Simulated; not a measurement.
# A Ga vacancy in wurtzite GaN, 95 atoms, charge 0, part 4 of 4

unnamed code, PAW. The steps go on from the part before.

### Step 5. HSE06 single point

File in.yaml:

```yaml
crystal:
  lattice:
    - [9.548238, 0.000000, 0.000000]
    - [0.000000, 11.025355, 0.000000]
    - [0.000000, 0.000000, 10.371236]
  atoms:
    - { symbol: Ga, position: [0.164199, 0.077412, 0.249849] }
    - { symbol: Ga, position: [0.166918, 0.085404, 0.746921] }
    - { symbol: Ga, position: [0.997543, 0.331320, 0.249734] }
    - { symbol: Ga, position: [0.000428, 0.334586, 0.747550] }
    - { symbol: Ga, position: [0.499694, 0.079459, 0.248970] }
    - { symbol: Ga, position: [0.499612, 0.085365, 0.747198] }
    - { symbol: Ga, position: [0.318645, 0.317061, 0.239023] }
    - { symbol: Ga, position: [0.332464, 0.335085, 0.748620] }
    - { symbol: Ga, position: [0.165729, 0.580686, 0.250798] }
    - { symbol: Ga, position: [0.166483, 0.584701, 0.751712] }
    - { symbol: Ga, position: [0.999850, 0.830642, 0.250785] }
    - { symbol: Ga, position: [0.000429, 0.834786, 0.750521] }
    - { symbol: Ga, position: [0.834176, 0.080926, 0.249656] }
    - { symbol: Ga, position: [0.834148, 0.084749, 0.748780] }
    - { symbol: Ga, position: [0.670103, 0.324306, 0.245717] }
    - { symbol: Ga, position: [0.668142, 0.334236, 0.748799] }
    - { symbol: Ga, position: [0.465943, 0.495440, 0.331964] }
    - { symbol: Ga, position: [0.500322, 0.588232, 0.748071] }
    - { symbol: Ga, position: [0.335197, 0.826052, 0.251916] }
    - { symbol: Ga, position: [0.332841, 0.836137, 0.753514] }
    - { symbol: Ga, position: [0.832164, 0.579107, 0.251833] }
    - { symbol: Ga, position: [0.833575, 0.584998, 0.750531] }
    - { symbol: Ga, position: [0.666145, 0.832515, 0.251896] }
    - { symbol: Ga, position: [0.667099, 0.836544, 0.750882] }
    - { symbol: Ga, position: [0.000829, 0.169482, 0.498320] }
    - { symbol: Ga, position: [0.000088, 0.166057, 0.998363] }
    - { symbol: Ga, position: [0.337824, 0.178685, 0.494728] }
    - { symbol: Ga, position: [0.332805, 0.163741, 0.995099] }
    - { symbol: Ga, position: [0.170759, 0.419366, 0.498099] }
    - { symbol: Ga, position: [0.164314, 0.416713, 0.997094] }
    - { symbol: Ga, position: [0.000202, 0.668883, 0.501061] }
    - { symbol: Ga, position: [0.999837, 0.666179, 0.000468] }
    - { symbol: Ga, position: [0.665892, 0.169483, 0.499192] }
    - { symbol: Ga, position: [0.666390, 0.164799, 0.997110] }
    - { symbol: Ga, position: [0.499514, 0.418550, 0.999831] }
    - { symbol: Ga, position: [0.328060, 0.673371, 0.506778] }
    - { symbol: Ga, position: [0.334911, 0.664693, 0.007349] }
    - { symbol: Ga, position: [0.167160, 0.921190, 0.500413] }
    - { symbol: Ga, position: [0.166702, 0.915558, 0.000795] }
    - { symbol: Ga, position: [0.831878, 0.419402, 0.500728] }
    - { symbol: Ga, position: [0.833445, 0.416412, 0.998146] }
    - { symbol: Ga, position: [0.670761, 0.671251, 0.502703] }
    - { symbol: Ga, position: [0.666704, 0.666959, 0.000598] }
    - { symbol: Ga, position: [0.499287, 0.919464, 0.500516] }
    - { symbol: Ga, position: [0.499918, 0.915947, 0.000727] }
    - { symbol: Ga, position: [0.834391, 0.919038, 0.500609] }
    - { symbol: Ga, position: [0.833509, 0.916195, 0.000206] }
    - { symbol: N, position: [0.000073, 0.164616, 0.187085] }
    - { symbol: N, position: [0.000060, 0.168320, 0.686276] }
    - { symbol: N, position: [0.330526, 0.154440, 0.182151] }
    - { symbol: N, position: [0.333546, 0.170085, 0.684214] }
    - { symbol: N, position: [0.161426, 0.414515, 0.184098] }
    - { symbol: N, position: [0.167116, 0.418530, 0.686754] }
    - { symbol: N, position: [0.998712, 0.664129, 0.188831] }
    - { symbol: N, position: [0.000328, 0.668113, 0.688968] }
    - { symbol: N, position: [0.667127, 0.159498, 0.184787] }
    - { symbol: N, position: [0.667320, 0.167995, 0.687151] }
    - { symbol: N, position: [0.496043, 0.398943, 0.187857] }
    - { symbol: N, position: [0.500799, 0.419947, 0.709368], spin: 0.25 }
    - { symbol: N, position: [0.331420, 0.660744, 0.193866] }
    - { symbol: N, position: [0.330983, 0.670630, 0.693154] }
    - { symbol: N, position: [0.166725, 0.911615, 0.189030] }
    - { symbol: N, position: [0.166767, 0.918487, 0.688505] }
    - { symbol: N, position: [0.832303, 0.414269, 0.186092] }
    - { symbol: N, position: [0.833768, 0.418511, 0.688102] }
    - { symbol: N, position: [0.682383, 0.672725, 0.184272] }
    - { symbol: N, position: [0.668951, 0.670596, 0.690643] }
    - { symbol: N, position: [0.499593, 0.913224, 0.189034] }
    - { symbol: N, position: [0.499518, 0.918310, 0.688535] }
    - { symbol: N, position: [0.834803, 0.915166, 0.188545] }
    - { symbol: N, position: [0.834270, 0.918375, 0.688377] }
    - { symbol: N, position: [0.169090, 0.087821, 0.437545] }
    - { symbol: N, position: [0.165556, 0.081941, 0.935380] }
    - { symbol: N, position: [0.000694, 0.336110, 0.437585] }
    - { symbol: N, position: [0.998998, 0.332365, 0.935586] }
    - { symbol: N, position: [0.499983, 0.086148, 0.436848] }
    - { symbol: N, position: [0.499821, 0.082116, 0.935368] }
    - { symbol: N, position: [0.332271, 0.343326, 0.422004], spin: 0.25 }
    - { symbol: N, position: [0.332387, 0.332692, 0.939180] }
    - { symbol: N, position: [0.166375, 0.586302, 0.439426] }
    - { symbol: N, position: [0.166959, 0.583581, 0.939301] }
    - { symbol: N, position: [0.000837, 0.835621, 0.439049] }
    - { symbol: N, position: [0.999863, 0.832745, 0.938683] }
    - { symbol: N, position: [0.834449, 0.084983, 0.437589] }
    - { symbol: N, position: [0.833687, 0.082651, 0.936826] }
    - { symbol: N, position: [0.680924, 0.329004, 0.429913], spin: 0.25 }
    - { symbol: N, position: [0.666158, 0.332714, 0.939395] }
    - { symbol: N, position: [0.499345, 0.597668, 0.461212], spin: 0.25 }
    - { symbol: N, position: [0.500490, 0.584678, 0.939727] }
    - { symbol: N, position: [0.332394, 0.837362, 0.439703] }
    - { symbol: N, position: [0.333367, 0.832162, 0.941370] }
    - { symbol: N, position: [0.833959, 0.585433, 0.439243] }
    - { symbol: N, position: [0.833671, 0.582966, 0.938021] }
    - { symbol: N, position: [0.667516, 0.837523, 0.439516] }
    - { symbol: N, position: [0.666644, 0.834077, 0.938471] }
  symmetry: { detect: false }
kpoints:
  mp_grid: { grid: [1, 1, 1], shift: [0.25, 0.25, 0.25] }
hamiltonian:
  xc: hse06
magnetization:
  spin_polarized: true
scf:
  occupations: { method: fermi_dirac, width: 0.01 }
output:
  forces: true
  eigenvalues: true
  populations: true
  eigenstates: { kpoints: [[0.25, 0.25, 0.25]], e_range: [-6.0, 6.0], localisation: true }
  write_density: true
  write_potential: true
  elf: true
  volumetric_format: npy
```

Run with:

```bash
$ dft run in.yaml --threads 4 --pin off --max-ram 42750MiB --runs-dir r --events-out ev --progress --plain --backend cuda --devices 0, --max-vram 37GiB
```

Log:

```text
Pseudopotentials: kind: paw
Functional definition: HSE06
  parameter a = 0.25
  parameter omega = 0.11/bohr
  exchange = pbe_x - a*pbe_x_sr(omega) + a*exact_x_sr(omega)
  correlation = pbe_c
Crystal: 95 atoms, lattice volume = 1091.808 Å³
Basis set: ecut = 420 eV, 21341 PW (Γ), exchange–correlation on 128×150×144 points (8 copies of the dense FFT grid, shifted against one another)
Bands: 521, of which v1, the nominal top of the filled ones, is band 426 counted from 1 (425 counted from 0)
Symmetry: 1 space group operations
k-points: 1
Non-local potential: Ga, projectors of the file, l = 0: 2, l = 1: 2, l = 2: 3, l = 3: 1
Non-local potential: N, projectors of the file, l = 0: 2, l = 1: 2, l = 2: 1
PAW form: soft (Blöchl's): semilocal exchange-correlation on the pseudo side does not see the compensation charge
PAW frozen core: Ga, regenerated for the run's functional, and the local potential with it (the file was generated under x = pbe(κ = 0.804, μ = 0.2195149727645171), c = pbe(β = 0.06672455060314922))
PAW frozen core: N, regenerated for the run's functional, and the local potential with it (the file was generated under x = pbe(κ = 0.804, μ = 0.2195149727645171), c = pbe(β = 0.06672455060314922))
PAW one-centre angular grid: Ga, 590 points (default); XC on 64 Gauss nodes
PAW one-centre angular grid: N, 110 points (default); XC on 64 Gauss nodes
Initial density: superposition of atomic densities (chi_scale 0.1, normalization cell, long waves kept (reshape's long-wave potential 0.15 eV rms))
Starting moments: Σ|m| = 1 μB on 4 of 95 sites
Initial wavefunctions: pseudopotential atomic-orbital guess
Functional: x = pbe(κ = 0.804, μ = 0.2195149727645171), c = pbe(β = 0.06672455060314922), warm-up for x = pbe(κ = 0.804, μ = 0.2195149727645171) + 0.25 (exact − pbe) at short range (hse, ω = 0.20786987370883472 Å⁻¹), c = pbe(β = 0.06672455060314922); HSE06 as pw.x's `hse` composes it (authors' and Libxc's form: `xc: wpbeh`)
iter 1 solved again at ethr=1.42e-2 eV; its pass at ethr=1.00e-1 eV (dr2=1.21e2 eV) is discarded
SCF iter   1: F=—  HF=-196297.942559 eV  |F-HF|=—  |Δ(HF+E_count)|=         —  Δρ=5.32e-2 (↑5.31e-2 ↓5.32e-2)  dr2=1.21e2  dr2_m=1.56e-1  M=0.998 μB ∫|m|=1.144 μB  β_m=0.30  ethr=1.42e-2  ⟨swp⟩=3.0  Hψ=5107  notcnv=0
preconditioner: auto → none  [insulator: Δε(μ)=0.105 eV  Ē_g=16.811 eV  σ=0.010 eV  W_gap=0.99  n_scr=330 (ndim 8)  ℏωp=32.8 eV  f_vac=0.001  D(μ)=1.15/eV (n_scr^D=0)]
SCF iter   2: F=—  HF=-196271.993575 eV  |F-HF|=—  |Δ(HF+E_count)|=    2.59e1  Δρ=3.02e-2 (↑2.72e-2 ↓3.02e-2)  dr2=4.23e1  dr2_m=1.21e-1  M=0.681 μB ∫|m|=0.877 μB  β_m=0.30  ethr=1.42e-2  ⟨swp⟩=4.0  Hψ=2586  notcnv=0
[... 13 lines left out ...]
spin-set hold released at iteration 13 (site moments contracting): the magnetisation degrees of freedom join the quasi-Newton model from the next iteration; the mixer history was flushed
[... 5 lines left out ...]
Initial density: handed on by an earlier stage of this run
Starting moments: Σ|m| = 1 μB on 4 of 95 sites; this step starts from the density that it was given
Initial wavefunctions: those handed on with the density
Functional: x = pbe(κ = 0.804, μ = 0.2195149727645171) + 0.25 (exact − pbe) at short range (hse, ω = 0.20786987370883472 Å⁻¹), c = pbe(β = 0.06672455060314922); HSE06 as pw.x's `hse` composes it (authors' and Libxc's form: `xc: wpbeh`)
[... 1 line left out ...]
Frozen-core exchange: fock
[... from here the SCF cycle lines were not kept, up to the last twenty ...]
[... 1 line left out ...]
hybrid outer 1: dexx = +7.934e-1 eV, tail = 1.55e-3 eV
preconditioner: auto → none  [insulator: Δε(μ)=0.873 eV  Ē_g=19.445 eV  σ=0.010 eV  W_gap=1.00  n_scr=330 (ndim 8)  ℏωp=32.8 eV  f_vac=0.017  D(μ)=0.00/eV (n_scr^D=0)]
[... 4 lines left out ...]
SCF iter  11: F=—  HF=-196289.324805 eV  |F-HF|=—  |Δ(HF+E_count)|=  4.07e-10  Δρ=1.57e-7 (↑1.14e-7 ↓1.57e-7)  dr2=8.19e-10  dr2_m=8.23e-11  M=3.000 μB ∫|m|=3.538 μB  β_m=0.61  ethr=2.25e-12 (applied; sched 1.00e-12)  ⟨swp⟩=10.0  Hψ=1932  notcnv=0
SCF iter  12: F=-196289.324805 eV  HF=-196289.324805 eV  |F-HF|=1.46e-10  |Δ(HF+E_count)|=  2.91e-11  Δρ=7.26e-8 (↑6.05e-8 ↓7.26e-8)  dr2=1.25e-10  dr2_m=2.64e-11  M=3.000 μB ∫|m|=3.538 μB  ethr=2.25e-12 (applied; sched 1.00e-12)  ⟨swp⟩=9.0  Hψ=1909  notcnv=0
SCF 3 converged in 12 iterations: F = -196289.324805 eV  dr2 = 1.25e-10
  Residual-converged pass: ⟨swp⟩=3.0  Hψ=2424  notcnv=0  max |occ|·‖R‖ = 1.9e-7 eV (tolerance 2.7e-7 eV)  dr2=1.47e-10  dr2_m=2.86e-11  dr2_onsite=2.15e-11  max |Δocc| = 0.0e0
hybrid outer 2: dexx = +7.212e-5 eV, tail = 6.74e-7 eV, Δε = 6.88e-3 eV (about 2.31e-4 eV left of the loop's levels), ΔF = 2.92e-2 eV/Å (tail 3.29e-3)
[... 9 lines left out ...]
SCF 4 converged in 8 iterations: F = -196289.324798 eV  dr2 = 1.51e-10
  Residual-converged pass: ⟨swp⟩=3.0  Hψ=2268  notcnv=0  max |occ|·‖R‖ = 1.9e-7 eV (tolerance 2.7e-7 eV)  dr2=2.26e-10  dr2_m=1.76e-11  dr2_onsite=1.19e-11  max |Δocc| = 0.0e0
hybrid outer 3: dexx = +2.034e-7 eV, tail = 1.37e-9 eV, Δε = 3.26e-4 eV (about 1.57e-5 eV left of the loop's levels), ΔF = 4.79e-4 eV/Å (tail 1.32e-4)
NSCF: frozen V_eff on 1 k-points
this state was not tested for a lower state beside it, because the functional holds exact exchange (a hybrid, or Hartree-Fock), whose exchange loop this test does not read (fock_operator); the stability check (scf.self_checks: high) cannot read this state: a pseudopotential is PAW: the check reads norm-conserving sets alone
hybrid SCF converged: 3 outer / 29 inner (+22 warm-up), last move |dexx| = 2.03e-7 eV, tail = 1.37e-9 eV
Magnetization: 3.0000 μB (427.0000 up, 424.0000 down)
Absolute magnetization: 3.5413 μB (∫|ρ↑−ρ↓|, with the PAW one-centre terms)
Spin contamination: 0.0281 ħ² per cell (⟨S²⟩ above its minimum at these occupations)
Per-site moments (μB) at R_I (Å): [(2.1213800226660714e-6, 0.7973489165412819), (-0.00010706684080039419, 0.7992102379497483), (-0.0002320550602872894, 0.79915677232599), (-0.00021958197649338623, 0.8003206553545885), (-6.320098728921406e-5, 0.7983293417263682), (-7.532494865812004e-6, 0.8001370825629965), (0.0003649084541758935, 0.7799912618723287), (0.0007739269162150828, 0.7853284875293616), (0 [...]
Free energy (F): -196289.324798 eV
Harris-Foulkes:  -196289.324798 eV  (|F-HF|=1.16e-10)
Internal energy: -196289.324798 eV  (E = F + TS)
E sigma→0 (E₀):  -196289.324798 eV
Fermi energy:    9.485323 eV
--- Per-component energies (eV) ---
  E_band       = -2327.812566
  E_kinetic    = 11728.796856
  E_local      = -93844.185974  (includes V_loc(G=0)·N_el)
  E_nonlocal   = 22364.923586
  E_hartree    = 43313.570262
  E_xc         = -4916.366436
  E_vxc        = -5096.765273  (∫ρ·V_xc dr)
  E_exx        = -2927.303516  (= α·E_x^exact, valence–valence)
  E_paw        = -98153.061133  (= ΣΔE_a)
  E_vpaw       = -18253.118668  (= ΣTr[D̂ρ^β])
  E_aug_tail   = 0.001975  (compensation charges beyond the density's cutoff)
  E_ewald      = -73859.912930
  E_core_change = 4.212525  (= ΣΔE_core)
  E_smearing   = -0.000000  (= −TS)
  E_closure    = -0.000013  (closes the sum)
  Σ components = -196289.324798   (vs F -196289.324798, Δ=0.00e0)
--- Forces (eV/Å), atoms counted from 1 ---
  atom   1  Ga     0.03329520    -0.11754475    -0.03544721
  atom   2  Ga    -0.01596261    -0.06421500     0.00991709
[... 4 atoms left out ...]
  atom   7  Ga    -0.05170256     0.02634801     0.03612563
[... 7 atoms left out ...]
  atom  15  Ga    -0.21571496    -0.00257997    -0.79660704
[... 1 atom left out ...]
  atom  17  Ga    -0.36604825     0.45791310     0.15077031
  atom  18  Ga    -0.02627697     0.62133968    -0.02022985
[... 2 atoms left out ...]
  atom  21  Ga     0.59971350    -0.20926708     0.20083178
[... 1 atom left out ...]
  atom  23  Ga    -0.15195502     0.63912663     0.27805695
[... 3 atoms left out ...]
  atom  27  Ga    -0.10119852    -0.01924784    -0.11566116
[... 1 atom left out ...]
  atom  29  Ga     0.09800365     0.09038350    -0.11940269
[... 3 atoms left out ...]
  atom  33  Ga    -0.11041430    -0.74856016     0.19258979
[... 6 atoms left out ...]
  atom  40  Ga     0.58715979     0.46841434     0.22372443
[... 2 atoms left out ...]
  atom  43  Ga    -0.16379112    -0.07450585    -0.71394364
[... 15 atoms left out ...]
  atom  59  N      0.01430039    -0.04766620     0.06064481
[... 18 atoms left out ...]
  atom  78  N      0.05290624    -0.08485565     0.00759653
[... 7 atoms left out ...]
  atom  86  N      0.10818570    -0.08434504     0.02961915
[... 1 atom left out ...]
  atom  88  N      0.21806120    -0.30410733    -0.07848779
[... 7 atoms left out ...]
  max |Σ_I F_I| component: 9.88e-5 eV/Å
--- Band table (eV) ---
[... 2 lines left out ...]
--- Löwdin populations: 95 sites ---
  site symbol       q [e]    m [muB]
     0     Ga     12.1742    -0.0004
     1     Ga     12.1701    -0.0004
[... 4 atoms left out ...]
     6     Ga     12.1827    -0.0025
[... 7 atoms left out ...]
    14     Ga     12.1769    -0.0211
[... 2 atoms left out ...]
    17     Ga     12.1489    -0.0273
[... 8 atoms left out ...]
    26     Ga     12.1755    -0.0042
[... 1 atom left out ...]
    28     Ga     12.1754    -0.0027
[... 29 atoms left out ...]
    58      N      5.5408     0.8413
[... 18 atoms left out ...]
    77      N      5.7937     0.0577
[... 7 atoms left out ...]
    85      N      5.5735     0.7615
[... 1 atom left out ...]
    87      N      5.7677     0.2178
[... 7 atoms left out ...]
  spilling = 0.002403 (of n_electrons = 851.000000)
```

It took 2.5 min on 1 × NVIDIA H100 80GB HBM3 with 4 threads of AMD EPYC 7R13, shared host; peak host memory 4.6 GiB.

At the single k point (¼, ¼, ¼) the filled levels end at 9.048 eV and the empty ones begin at 9.922 eV, a spacing of 0.87 eV.

Frontier states and how far they spread:

```csv
level (eV),spin,filling,atoms sharing it,main element,its share,largest atom
-0.58,up,1.00,39.9,N,0.86,–
-0.49,down,1.00,21.5,N,0.86,N60 (0.13)
-0.37,up,1.00,8.8,N,0.88,N60 (0.27)
0.00,down,1.00,6.5,N,0.88,N88 (0.32)
0.87,down,0.00,3.8,N,0.88,N86 (0.50)
1.16,down,0.00,3.4,N,0.88,N66 (0.53)
1.46,down,0.00,3.2,N,0.88,N59 (0.55)
```

Largest Löwdin moments: N59 +0.84, N66 +0.82, N86 +0.76, N88 +0.22, N60 +0.10, N54 +0.08.

Density in a lattice plane of the grid's cell (edges 11.03 and 10.37 Å, at 0.496 of the third edge), which holds Ga and N.

Values in e/Å³, 12 rows by 12 columns:
```
 0.58  3.43  0.43  0.05  0.15  0.46  0.53  3.35  0.45  0.05  0.15  0.45
 0.18  0.74  0.17  0.03  0.07  0.12  0.18  0.69  0.17  0.03  0.07  0.09
 0.62 44.50  0.43  0.06  0.34  2.27  0.74 43.77  0.48  0.07  0.26  1.29
 0.59  0.52  0.17  0.05  0.28  2.15  0.44  0.49  0.16  0.05  0.40  3.39
 0.19  0.09  0.07  0.03  0.03  0.07  0.06  0.15  0.09  0.03  0.15  0.75
 0.64  1.21  0.29  0.05  0.03  0.02  0.20  2.66  0.64  0.04  0.36 44.46
 0.52  3.40  0.50  0.04  0.06  0.11  0.56  2.31  0.53  0.05  0.14  0.45
 0.18  0.74  0.16  0.03  0.07  0.41 19.45  0.35  0.06  0.03  0.07  0.09
 0.66 43.93  0.34  0.04  0.45  1.34  0.50  0.08  0.04  0.05  0.30  1.32
 0.51  0.48  0.14  0.06  0.89  3.28  0.21  0.04  0.05  0.04  0.49  3.36
 0.17  0.08  0.06  0.03  0.19  0.71  0.14  0.07  0.06  0.03  0.17  0.75
 0.61  1.15  0.25  0.05  0.37 44.73  0.66  1.34  0.29  0.06  0.41 44.91
```
Columns run along the first of these edges and rows up along the second, over one cell in 12 and 12 even steps from the bottom left corner. Atoms in the plane (fractional): Ga at (0.08, 0.25), Ga at (0.09, 0.75), Ga at (0.59, 0.75), Ga at (0.42, 1.00), Ga at (0.92, 0.50), Ga at (0.92, 0.00), N at (0.40, 0.19), N at (0.42, 0.71), N at (0.91, 0.19), N at (0.92, 0.69), N at (0.09, 0.44), N at (0.08, 0.94), N at (0.60, 0.46), N at (0.58, 0.94).

ELF in the same plane.

Values, 12 rows by 12 columns:
```
0.70 0.27 0.62 0.02 0.12 0.19 0.65 0.36 0.63 0.02 0.13 0.19
0.18 0.37 0.21 0.02 0.06 0.22 0.13 0.32 0.19 0.02 0.05 0.06
0.33 0.15 0.20 0.03 0.56 0.74 0.45 0.25 0.20 0.04 0.51 0.77
0.69 0.20 0.14 0.02 0.56 0.81 0.65 0.18 0.13 0.02 0.61 0.33
0.19 0.06 0.05 0.01 0.06 0.39 0.04 0.26 0.07 0.01 0.19 0.33
0.29 0.77 0.54 0.04 0.03 0.02 0.63 0.77 0.71 0.03 0.19 0.23
0.63 0.30 0.65 0.02 0.06 0.10 0.31 0.69 0.78 0.03 0.12 0.19
0.18 0.35 0.22 0.01 0.05 0.17 0.02 0.27 0.14 0.01 0.05 0.07
0.29 0.23 0.19 0.03 0.67 0.77 0.25 0.09 0.04 0.04 0.56 0.77
0.61 0.19 0.12 0.03 0.78 0.47 0.55 0.03 0.05 0.02 0.66 0.34
0.17 0.05 0.04 0.01 0.22 0.31 0.15 0.08 0.05 0.02 0.21 0.32
0.31 0.76 0.50 0.03 0.18 0.18 0.31 0.77 0.56 0.03 0.19 0.21
```
Columns run along the first of these edges and rows up along the second, over one cell in 12 and 12 even steps from the bottom left corner. Atoms in the plane (fractional): Ga at (0.08, 0.25), Ga at (0.09, 0.75), Ga at (0.59, 0.75), Ga at (0.42, 1.00), Ga at (0.92, 0.50), Ga at (0.92, 0.00), N at (0.40, 0.19), N at (0.42, 0.71), N at (0.91, 0.19), N at (0.92, 0.69), N at (0.09, 0.44), N at (0.08, 0.94), N at (0.60, 0.46), N at (0.58, 0.94).

Both are smooth fields of the valence electrons: close to the nuclei they are not physical.

Spin density (up less down) in a lattice plane of the grid's cell (edges 11.03 and 10.37 Å, at 0.496 of the third edge), which holds Ga and N.

Ten even steps from '0' (-0.01 e/Å³) to '9' (1.11 e/Å³):
```
000000000000000000000000
000000000000000000000000
000000000000000000000000
000000000131000000000000
000000000061000000000000
000000000293000000000000
000000000010000000000000
000000000000000000000000
000000000000002000000000
000000000000000200000000
000000000000000000000000
000000000000000000000000
000000000000000000000000
000000000000000000000000
000000000000000000000000
000000000000000000000000
000000000000000000000000
000000000000000000000000
```
Columns run along the first of these edges and rows up along the second, over one cell in 24 and 18 even steps from the bottom left corner. Atoms in the plane (fractional): Ga at (0.08, 0.25), Ga at (0.09, 0.75), Ga at (0.59, 0.75), Ga at (0.42, 1.00), Ga at (0.92, 0.50), Ga at (0.92, 0.00), N at (0.40, 0.19), N at (0.42, 0.71), N at (0.91, 0.19), N at (0.92, 0.69), N at (0.09, 0.44), N at (0.08, 0.94), N at (0.60, 0.46), N at (0.58, 0.94).

The highest ELF values outside the cores: 0.90 beside N, off the lines to its neighbours, 0.7 Å from N; 0.89 in the shell around N, 0.8 Å from N; 0.87 on the N–Ga line, 0.6 Å from N.

### Step 6. What came out

The summary covers parts 1 to 4.

```
                   level           time  top filled to lowest empty (eV)  moment (μB)
      PBEsol, relaxation     17 s (GPU)                             0.46         3.00
                   HSE06  3.9 min (GPU)                             1.27         3.00
HSE06, at the band's top  2.5 min (GPU)                             0.87         3.00
```

| quantity | value |
| --- | --- |
| relaxation | 5 recorded steps, 1.47 eV gained |
| largest shift | 0.20 Å (N78) |
| barrier forwards, backwards | 2.79, 2.79 eV |
| jump | Ga by 3.17 Å |
| band iterations | 17 |
| top less start by HSE06 | 3.19 eV |
| largest local moment | +0.84 μB on N |

**Reading.** Relaxation gains 1.47 eV, with shifts up to 0.20 Å (N78). The PBEsol barrier is 2.79 eV forwards and 2.79 eV back, about 108 times kT at 300 K. The cell's size and k points aren't converged for it. The top is a first-order saddle. On the same two geometries HSE06 gives 3.19 eV. At the same k points, PBEsol gives a spacing 0.82 eV smaller than the 1.27 eV of HSE06. In a defect cell this spacing can involve defect levels, so it need not be the gap.
